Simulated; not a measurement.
# Sm2B2Rh: one candidate of a structure search, part 4 of 4

Where does this trial cell of Sm2B2Rh go when cell and atoms are let free?

DFT PBE, scalar-relativistic, plane waves, PAW; 4f electrons in the core of a trivalent norm-conserving potential. The steps go on from the part before.

## (6) Outcome

The summary covers parts 1 to 4. Changes of volume or cell count from the first structure of part 1.

```
                              quantity                                                                       value
symmetry at the end (tolerance 0.05 Å)                                                space group P6/mmm (No. 191)
                     conventional cell  a = 4.809 Å, b = 4.809 Å, c = 5.460 Å, α = 90.00°, β = 90.00°, γ = 120.00°
                                volume                                                               21.87 Å³/atom
              energy over the elements                                                               +0.62 eV/atom
                       gap on the mesh                                                                none (metal)
```

In words: The symmetry goes from space group P6mm (No. 183) to space group P6/mmm (No. 191), and the volume per atom grows by 7.6 % from the first guess. With a positive formation energy it can't be a ground state. No finished test with a distortion of lower symmetry is shown, so the end may be a saddle point. Spin-orbit coupling is left out for Sm. The lanthanide's 4f electrons sit in the core of its potential, so it is trivalent by construction and shows no f bands or moments. Other magnetic orders were not searched.

Wall times with 5 atoms in the input, where recorded: PBE single point (2 runs), 30 to 66 s each; PBE cell relaxation (2 runs), 5.9 to 7.2 min each. They ran on one thread of Intel Xeon at 2.5 GHz (Skylake/Cascade Lake). Launch command: `dft run input.yaml --threads 1 --pin off --max-ram 2560MiB --backend cpu --events-out ev --progress --plain --runs-dir out`. This isn't a like-for-like benchmark. The hosts were shared with other jobs. The program was a development build.
